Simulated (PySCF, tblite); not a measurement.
# C5H16B2NP: geometry, infrared bands and NMR shifts

Aim: predict the infrared bands and NMR shifts of C5H16B2NP (`CNBPBC(C)(C)C`).

Programs: tblite 0.8.0 and PySCF 2.14.0, with density-fitted response routines of our own. Each step states its level of theory. These are calculated values for one molecule in the gas phase, unless marked as measured. Atoms count from 0, in the outputs and in this text.

## (1) Starting geometry

25 atoms, charge 0, multiplicity 1; geometry from: force field or distance geometry start.

Bonds of the start (Å): C0–N1 1.47, N1–B2 1.50, B2–P3 1.95, P3–B4 1.95, B4–C5 1.59, C5–C6 1.50, C5–C7 1.51, C5–C8 1.52, C0–H9 1.11, C0–H10 1.10, C0–H11 1.11, N1–H12 1.04, B2–H13 1.19, P3–H14 1.44, B4–H15 1.20, C6–H16 1.10, C6–H17 1.11, C6–H18 1.12, C7–H19 1.10, C7–H20 1.11, C7–H21 1.11, C8–H22 1.11, C8–H23 1.11, C8–H24 1.10.

## (2) Geometry optimisation with GFN2-xTB

What the job is given:

```
{"job": {"kind": "relax", "xc": "GFN2-xTB", "basis": "xTB"}, "charge": 0, "multiplicity": 1}
C      4.412600    -0.547100     0.673900
N      3.826900     0.288000    -0.387700
B      2.559400     0.919700     0.109300
P      0.903600     0.566700    -0.859700
B     -0.411300    -0.205000     0.358900
C     -1.964000    -0.213300     0.040200
C     -2.305000    -0.735800    -1.324000
C     -2.463100     1.200900     0.185300
C     -2.581600    -1.152500     1.066900
H      4.683000     0.078700     1.556200
H      5.349200    -0.949800     0.267800
H      3.746700    -1.373600     0.983000
H      4.494300     1.026200    -0.693700
H      2.574800     1.574900     1.097000
H      0.406400     1.735800    -1.533900
H     -0.123000    -0.158900     1.519300
H     -1.434600    -1.203900    -1.799100
H     -2.706500     0.124000    -1.901200
H     -3.162500    -1.445500    -1.189000
H     -2.961900     1.371200     1.155200
H     -3.174300     1.459000    -0.625800
H     -1.580700     1.869000     0.080900
H     -1.810500    -1.910600     1.338700
H     -2.825200    -0.619500     2.006700
H     -3.463600    -1.674500     0.662900
```

Started as:

```bash
> OMP_NUM_THREADS=1 python probes_run.py task.json out
```

The driver reads the jobs from task.json and runs them one after another.

What it wrote:

```text
step      E/eV     max force
  0    -726.04298    2.806
  1    -726.37022    2.118
  2    -726.64882    0.988
  3    -726.76338    0.802
  4    -726.87032    0.576
  5    -726.90341    0.424
  6    -726.94200    0.480
  7    -726.97539    0.671
  8    -727.01340    0.708
  9    -727.05779    0.543
 10    -727.11947    0.691
 11    -727.19816    1.048
 12    -727.30102    1.289
 13    -727.43716    1.243
 14    -727.54549    1.342
 15    -727.48352    3.743
 16    -727.69855    1.204
 17    -727.75699    0.511
 18    -727.82049    0.393
 19    -727.87499    0.502
 20    -727.89936    0.481
 21    -727.94204    0.498
 22    -727.98360    0.509
 23    -728.03189    0.474
 24    -728.07587    0.505
 25    -728.11561    0.482
 26    -728.15381    0.403
 27    -728.19819    0.525
 28    -728.23466    0.402
 29    -728.25835    0.451
 30    -728.28007    0.438
 31    -728.30567    0.400
 32    -728.33847    0.441
 33    -728.37517    0.541
 34    -728.41701    0.459
 35    -728.45383    0.559
 36    -728.49211    0.501
 37    -728.52209    0.385
 38    -728.55295    0.428
 39    -728.57814    0.369
 40    -728.60977    0.393
 41    -728.62238    0.740
 42    -728.65133    0.383
 43    -728.66531    0.219
 44    -728.68243    0.226
 45    -728.69472    0.296
 46    -728.70842    0.345
 47    -728.72271    0.268
 48    -728.73639    0.355
 49    -728.75083    0.274
 50    -728.76810    0.389
 51    -728.78031    0.368
 52    -728.79497    0.347
 53    -728.80851    0.259
 54    -728.82328    0.202
 55    -728.83295    0.186
 56    -728.84182    0.313
 57    -728.84793    0.169
 58    -728.85418    0.205
 59    -728.86066    0.188
 60    -728.86752    0.186
 61    -728.87272    0.199
 62    -728.87855    0.167
 63    -728.88456    0.199
 64    -728.89035    0.182
 65    -728.89512    0.159
 66    -728.90061    0.161
 67    -728.90504    0.153
 68    -728.90854    0.117
 69    -728.91105    0.103
 70    -728.91314    0.095
 71    -728.91501    0.096
 72    -728.91676    0.097
 73    -728.91873    0.114
 74    -728.92114    0.108
 75    -728.92411    0.114
 76    -728.92718    0.129
 77    -728.92977    0.130
 78    -728.93187    0.107
 79    -728.93385    0.083
 80    -728.93564    0.086
 81    -728.93700    0.063
 82    -728.93779    0.046
 83    -728.93841    0.051
 84    -728.93915    0.071
 85    -728.94006    0.084
 86    -728.94104    0.064
 87    -728.94206    0.080
 88    -728.94317    0.081
 89    -728.94445    0.086
 90    -728.94581    0.082
 91    -728.94715    0.075
 92    -728.94849    0.085
 93    -728.95007    0.104
 94    -728.95193    0.122
 95    -728.95413    0.105
 96    -728.95641    0.112
 97    -728.95909    0.144
 98    -728.96179    0.133
 99    -728.96499    0.160
100    -728.96763    0.132
101    -728.97008    0.102
102    -728.97179    0.090
103    -728.97383    0.089
104    -728.97558    0.088
105    -728.97703    0.072
106    -728.97784    0.116
107    -728.97880    0.063
108    -728.97987    0.051
109    -728.98106    0.062
110    -728.98255    0.073
111    -728.98380    0.076
112    -728.98473    0.052
113    -728.98546    0.048
114    -728.98609    0.050
115    -728.98658    0.034
116    -728.98690    0.037
117    -728.98716    0.039
118    -728.98741    0.042
119    -728.98774    0.053
120    -728.98816    0.051
121    -728.98853    0.030
122    -728.98876    0.034
123    -728.98899    0.035
124    -728.98921    0.035
125    -728.98949    0.040
126    -728.98977    0.035
127    -728.99002    0.030
128    -728.99022    0.029
129    -728.99041    0.026
130    -728.99064    0.029
131    -728.99091    0.034
132    -728.99120    0.032
133    -728.99152    0.035
134    -728.99185    0.032
135    -728.99217    0.037
136    -728.99242    0.033
137    -728.99260    0.030
138    -728.99275    0.033
139    -728.99293    0.033
140    -728.99317    0.034
141    -728.99349    0.040
142    -728.99381    0.041
143    -728.99407    0.031
144    -728.99426    0.032
145    -728.99441    0.031
146    -728.99453    0.020
147    -728.99461    0.018
148    -728.99466    0.012
149    -728.99470    0.012
150    -728.99475    0.016
151    -728.99480    0.016
152    -728.99485    0.016
153    -728.99489    0.018
154    -728.99493    0.017
155    -728.99498    0.017
156    -728.99505    0.018
157    -728.99513    0.020
158    -728.99520    0.018
159    -728.99524    0.013
160    -728.99527    0.012
161    -728.99530    0.011
162    -728.99533    0.011
163    -728.99536    0.014
164    -728.99539    0.015
165    -728.99543    0.015
166    -728.99548    0.014
167    -728.99553    0.013
168    -728.99557    0.011
169    -728.99560    0.011
170    -728.99563    0.010
```

Along the way: (not every step is listed)

```csv
step,energy from step 0 (eV),largest force (eV/Å)
0,0.0000,2.8059
1,-0.3272,2.1185
2,-0.6058,0.9884
3,-0.7204,0.8018
4,-0.8273,0.5755
5,-0.8604,0.4241
6,-0.8990,0.4799
7,-0.9324,0.6707
8,-0.9704,0.7082
23,-1.9889,0.4736
38,-2.5100,0.4285
53,-2.7655,0.2588
68,-2.8656,0.1166
83,-2.8954,0.0514
98,-2.9188,0.1334
113,-2.9425,0.0477
128,-2.9472,0.0294
143,-2.9511,0.0312
158,-2.9522,0.0177
165,-2.9525,0.0152
166,-2.9525,0.0145
167,-2.9526,0.0127
168,-2.9526,0.0108
169,-2.9526,0.0112
170,-2.9527,0.0097
```

Close pairs (by a distance rule), those that changed most:

```csv
bond,before (Å),after (Å),change (Å)
P3–B4,1.952,1.817,-0.135
N1–B2,1.501,1.381,-0.120
B2–P3,1.951,1.874,-0.077
P3–H14,1.438,1.374,-0.064
C5–C6,1.500,1.540,+0.040
C6–H18,1.121,1.089,-0.032
N1–H12,1.041,1.011,-0.030
C0–N1,1.472,1.444,-0.028
```

The end geometry stands in the next job.

## (3) Harmonic vibrations with GFN2-xTB

What the job is given:

```
{"job": {"kind": "ir", "xc": "GFN2-xTB", "basis": "xTB"}, "charge": 0, "multiplicity": 1}
C      4.466595    -0.299339     0.910584
N      3.173046    -0.054169     0.317569
B      2.469247     1.132652     0.272254
P      0.834145     1.196771    -0.641028
B     -0.222033    -0.230926    -0.256128
C     -1.817889    -0.198944    -0.119373
C     -2.404009    -0.743237    -1.434967
C     -2.404691     1.195155     0.125078
C     -2.272604    -1.118860     1.024611
H      4.854445     0.628902     1.323975
H      5.171407    -0.672097     0.162325
H      4.395027    -1.039874     1.712713
H      2.782624    -0.886324    -0.103848
H      2.920957     2.102202     0.749480
H      0.213301     2.341573    -0.203116
H      0.299651    -1.287805    -0.261672
H     -2.042377    -1.750510    -1.629277
H     -2.117172    -0.109113    -2.271393
H     -3.491759    -0.772187    -1.381096
H     -2.017260     1.616432     1.051594
H     -3.491108     1.148613     0.199541
H     -2.148748     1.866828    -0.692327
H     -1.918990    -2.135306     0.867551
H     -1.882584    -0.765725     1.977511
H     -3.360155    -1.140569     1.087265
```

What it wrote:

```text
mode    cm-1     km/mol
  1      23.7      0.58
  2      39.4      1.00
  3      73.2      0.98
  4      84.8      0.65
  5     153.7      0.30
  6     166.8      0.54
  7     184.6      1.24
  8     201.6      0.53
  9     222.1      1.72
 10     248.0      0.06
 11     268.2      0.31
 12     277.9      0.55
 13     305.4      2.19
 14     366.0      4.26
 15     389.0      0.84
 16     391.1      1.00
 17     449.3      3.84
 18     530.6     27.69
 19     630.4    112.14
 20     671.8     57.80
 21     713.5     66.23
 22     746.5      4.19
 23     791.8      2.12
 24     853.8     14.13
 25     862.6     13.42
 26     920.2     31.94
 27     962.3      0.03
 28     964.8      0.96
 29     969.1      1.22
 30     976.7     12.17
 31    1022.0      6.89
 32    1032.5     13.04
 33    1058.5     48.49
 34    1086.1    147.16
 35    1108.8      1.61
 36    1115.7    101.83
 37    1204.1      3.26
 38    1227.8      8.99
 39    1254.6      2.07
 40    1287.1     27.91
 41    1399.8      1.46
 42    1403.6      2.07
 43    1411.3     32.20
 44    1425.8      0.08
 45    1460.1    191.79
 46    1479.8      5.73
 47    1495.1      0.13
 48    1500.0     67.48
 49    1500.1      4.42
 50    1502.1      0.19
 51    1508.5      2.86
 52    1511.7      3.20
 53    1519.3      3.78
 54    2395.1    138.01
 55    2555.0    120.89
 56    2622.6    132.06
 57    2940.8     40.80
 58    2963.8     73.84
 59    2997.3      3.99
 60    2999.1      1.75
 61    3005.5    187.75
 62    3011.4     10.60
 63    3020.7     24.46
 64    3021.5     46.50
 65    3025.4     49.32
 66    3031.0     30.99
 67    3034.1     62.62
 68    3039.4     21.36
 69    3416.5      6.99
```

The strongest bands and the atoms that carry them (share of the mass-weighted mode):

```csv
cm⁻¹,km/mol,atoms
630,112.1,"H12 40 %, B2 18 %, H13 16 %, N1 15 %"
1086,147.2,"H15 42 %, B4 31 %"
1116,101.8,"H9 29 %, N1 17 %, H13 13 %, C0 12 %"
1460,191.8,"N1 33 %, B2 18 %, H11 15 %, H10 14 %"
2395,138.0,H14 97 %
2555,120.9,H15 92 %
2623,132.1,H13 92 %
3006,187.8,"H24 39 %, H18 31 %, H20 19 %"
```

## (4) NMR shieldings: PBE0/pcSseg-1

Settings changed since step 3:

```diff
@@ -1,2 +1,2 @@
-{"job": {"kind": "ir", "xc": "GFN2-xTB", "basis": "xTB"}, "charge": 0, "multiplicity": 1}
+{"job": {"kind": "nmr", "xc": "PBE0", "basis": "pcSseg-1"}, "charge": 0, "multiplicity": 1}
 C      4.466595    -0.299339     0.910584
```

Level: GIAO PBE0/pcSseg-1 NMR shielding, non-relativistic, gas phase.

What it wrote:

```text
coarse grid: 20208 points
cycle   1  E = -645.3223040993  dE =  7.508e-01  |g| = 4.900e-01  |ddm| = 4.178e+00
cycle   2  E = -645.3075639879  dE =  1.474e-02  |g| = 5.597e-01  |ddm| = 1.053e+00
cycle   3  E = -645.3894652569  dE = -8.190e-02  |g| = 8.053e-02  |ddm| = 6.118e-01
cycle   4  E = -645.3909439082  dE = -1.479e-03  |g| = 3.241e-02  |ddm| = 1.112e-01
cycle   5  E = -645.3911918776  dE = -2.480e-04  |g| = 7.797e-03  |ddm| = 3.186e-02
cycle   6  E = -645.3912057242  dE = -1.385e-05  |g| = 2.340e-03  |ddm| = 9.226e-03
cycle   7  E = -645.3912069637  dE = -1.240e-06  |g| = 5.879e-04  |ddm| = 2.604e-03
final grid: 187328 points
cycle   8  E = -645.4419299070  dE = -8.111e-05  |g| = 1.139e-02  |ddm| = 4.878e-02
cycle   9  E = -645.4419081868  dE =  2.172e-05  |g| = 1.470e-02  |ddm| = 2.338e-02
cycle  10  E = -645.4419633859  dE = -5.520e-05  |g| = 1.685e-03  |ddm| = 1.413e-02
cycle  11  E = -645.4419640844  dE = -6.985e-07  |g| = 3.569e-04  |ddm| = 1.767e-03
cycle  12  E = -645.4419641117  dE = -2.728e-08  |g| = 1.022e-04  |ddm| = 3.734e-04
cycle  13  E = -645.4419641141  dE = -2.476e-09  |g| = 3.368e-05  |ddm| = 1.442e-04
cycle  14  E = -645.4419641144  dE = -2.622e-10  |g| = 9.080e-06  |ddm| = 3.961e-05
converged SCF energy = -645.4419641144

GIAO shielding tensors (ppm)
atom      isotropic    diamagn.    paramagn.     s11        s22        s33       span
  0 C      146.979     237.185     -90.206    126.459    128.410    186.067     59.609
  1 N      137.867     328.354    -190.487     26.811    168.856    217.935    191.124
  2 B       63.333     200.864    -137.531     23.680     53.184    113.135     89.455
  3 P      438.445     975.480    -537.036    295.000    481.546    538.788    243.788
  4 B       19.240     198.548    -179.308    -68.389      4.952    121.156    189.545
  5 C      155.634     245.198     -89.564    139.218    154.657    173.028     33.810
  6 C      157.983     249.327     -91.344    142.417    145.666    185.865     43.449
  7 C      155.798     249.882     -94.083    140.124    147.279    179.992     39.868
  8 C      156.679     249.229     -92.550    133.803    150.930    185.303     51.500
  9 H       28.499      25.092       3.407     25.149     27.293     33.055      7.906
 10 H       28.479      23.919       4.561     23.834     26.498     35.106     11.272
 11 H       28.479      26.353       2.127     23.732     26.854     34.853     11.121
 12 H       27.084      38.997     -11.913     19.409     30.726     31.117     11.708
 13 H       26.347      32.174      -5.827     24.548     25.307     29.186      4.637
 14 H       28.299      35.425      -7.126     22.908     28.918     33.069     10.160
 15 H       24.055      36.172     -12.117     16.889     26.116     29.160     12.271
 16 H       30.672      31.930      -1.258     26.611     28.341     37.064     10.453
 17 H       30.979      31.914      -0.935     26.447     29.455     37.035     10.588
 18 H       30.818      31.671      -0.853     27.566     28.238     36.650      9.083
 19 H       30.514      33.211      -2.698     26.830     28.850     35.860      9.030
 20 H       30.915      32.483      -1.568     27.143     29.224     36.379      9.236
 21 H       30.387      33.101      -2.714     26.133     29.700     35.327      9.194
 22 H       30.498      32.368      -1.870     26.630     27.983     36.881     10.250
 23 H       30.649      32.655      -2.007     26.790     28.458     36.698      9.908
 24 H       30.885      32.286      -1.400     27.241     28.909     36.507      9.266
```

Wall time 2.1 min (1 thread of Arm Neoverse N1, shared host); peak memory 1.1 GiB.

Shifts follow as δ = σ(reference) − σ, with reference shieldings (ppm) from runs at the same level and on the same kind of geometry: 1H TMS 31.72, 13C TMS 186.9, 15N NH3 267.7, 31P H3PO4 318.4, 11B BF3·OEt2 100.1. The references are single molecules in the gas phase, so shifts against H2O, NH3, PH3, H3PO4 or CFCl3 are not on the usual liquid scales and can be off by tens of ppm. Atoms listed in one row are averaged.

```csv
atoms,environment,σ (ppm),δ (ppm),δ scaled to CDCl3
C0,methyl carbon bonded to N,147.0,39.9,37.1
C5,fully substituted sp3 carbon bonded to B,155.6,31.3,28.6
"C6, C7, C8",methyl carbon,156.8,30.1,27.5
H15,"hydrogen on a boron bonded to C, P",24.06,7.66,–
H13,"hydrogen on a boron bonded to N, P",26.35,5.37,–
H12,"hydrogen on a nitrogen bonded to C, B",27.08,4.63,–
H14,hydrogen on a phosphorus bonded to 2 B,28.30,3.42,–
"H9, H10, H11",hydrogen on a methyl carbon bonded to N,28.49,3.23,3.15
"H16, H17, H18, H19, H20 and 4 more",hydrogen on a methyl carbon,30.70,1.02,1.06
N1,"nitrogen bonded to C, B, H",137.9,129.9,–
B4,"boron bonded to C, P, H",19.2,80.8,–
B2,"boron bonded to N, P, H",63.3,36.7,–
P3,"phosphorus bonded to 2 B, H",438.4,-120.1,–
```

The scaled column applies a straight-line fit of computed shieldings to shifts measured in CDCl3 (root-mean-square error 0.16 ppm for H, 1.9 ppm for C).

Charges from the same density, by scheme (e):

```csv
atoms,Mulliken,IAO,Hirshfeld,ESP fit
C0,-0.09,-0.30,-0.05,-0.29
N1,-0.52,-0.35,-0.16,-0.34
B2,0.19,-0.10,0.07,0.21
P3,-0.22,0.22,0.01,-0.37
B4,0.22,-0.12,0.07,-0.07
C5,-0.69,-0.06,-0.04,0.75
"C6, C7, C8",-0.18,-0.40,-0.12,-0.57
```

Mayer bond orders: C0–N1 0.96, N1–B2 1.36, B2–P3 1.01, P3–B4 1.30, B4–C5 0.90, C5–C6 1.01, C5–C7 1.03, C5–C8 1.02.

Orbitals, density, ELF and potential are computed afterwards from the orbital file.

Frontier orbitals at PBE0/pcSseg-1, with the share of their density that lies nearest to each atom:

```csv
orbital,energy (eV),lies on
HOMO,-6.65,P3 49 %; N1 16 %; B4 12 %
LUMO,-0.98,B4 46 %; P3 12 %; H15 12 %
```

ELF in a plane through or near 7 of the atoms.

Ten even steps from '0' (0.00) to '9' (1.00):
```
0000000000000000000000000000
0000000000000000000000000000
0000000000000000000000000000
0000000000000000000000000000
0000000000000000000000000000
0000000000007940000000000000
0000111004009990000000000000
0005874159509992010022000000
0005974778406956565377100000
0002655876103397536266100000
0001563578347928654000000000
0001750272483873474100000000
0000200262581230376452000000
0000002898456980899321000000
0000005998129990899200000000
0000001784009990197100000000
0000000020005970021000000000
0000000000000000000000000000
0000000000000000000000000000
0000000000000000000000000000
```
The map spans 15.4 Å across and 9.9 Å up, centred on the molecule. Atoms in the plane (x, y in Å): N1 (-3.2, 0.2), B2 (-2.5, -1.0), B4 (0.3, 0.2), C5 (1.8, 0.1), H14 (-0.3, -2.3), H15 (-0.2, 1.3), H21 (2.2, -2.0).

On the surface of density 0.002 e/bohr³ the electrostatic potential runs from -0.82 V near P3 to 1.45 V near H12.

## (5) What came out

```
                                                               quantity                                   value
                              strongest single infrared mode (GFN2-xTB)                   1460 cm⁻¹, 192 km/mol
                                           zero-point energy (GFN2-xTB)                          131.6 kcal/mol
13C shifts against TMS (PBE0/pcSseg-1, means over atoms taken as alike)                    39.9, 31.3, 30.1 ppm
 1H shifts against TMS (PBE0/pcSseg-1, means over atoms taken as alike)  7.66, 5.37, 4.63, 3.42, 3.23, 1.02 ppm
                                 15N shifts against NH3 (PBE0/pcSseg-1)                               129.9 ppm
                            11B shifts against BF3·OEt2 (PBE0/pcSseg-1)                          80.8, 36.7 ppm
                               31P shifts against H3PO4 (PBE0/pcSseg-1)                              -120.1 ppm
                                  surface potential, least and greatest                      -0.82 V and 1.45 V
```

In words: Over 170 steps the energy fell by 2.953 eV; of the close pairs, P3–B4 changed most, 1.952 to 1.817 Å. No mode is imaginary among the 69: a minimum at this level. The strongest single mode, at 1460 cm⁻¹, has its largest shares on N1, B2, H11 and H10 (the list is cut at 4 atoms). Unscaled tight-binding wavenumbers are off by several per cent, some by more. Its intensities can rank the bands wrongly. C0 (methyl carbon bonded to N) lies farthest downfield among carbon, at 39.9 ppm; deshielded by the electronegative neighbour. At PBE0/pcSseg-1: Shielding is most anisotropic at P3 (span 244 ppm, paramagnetic term -537 ppm). By nearest atom (PBE0/pcSseg-1), the HOMO sits on P3 49 %; N1 16 % and the LUMO on B4 46 %; P3 12 %.
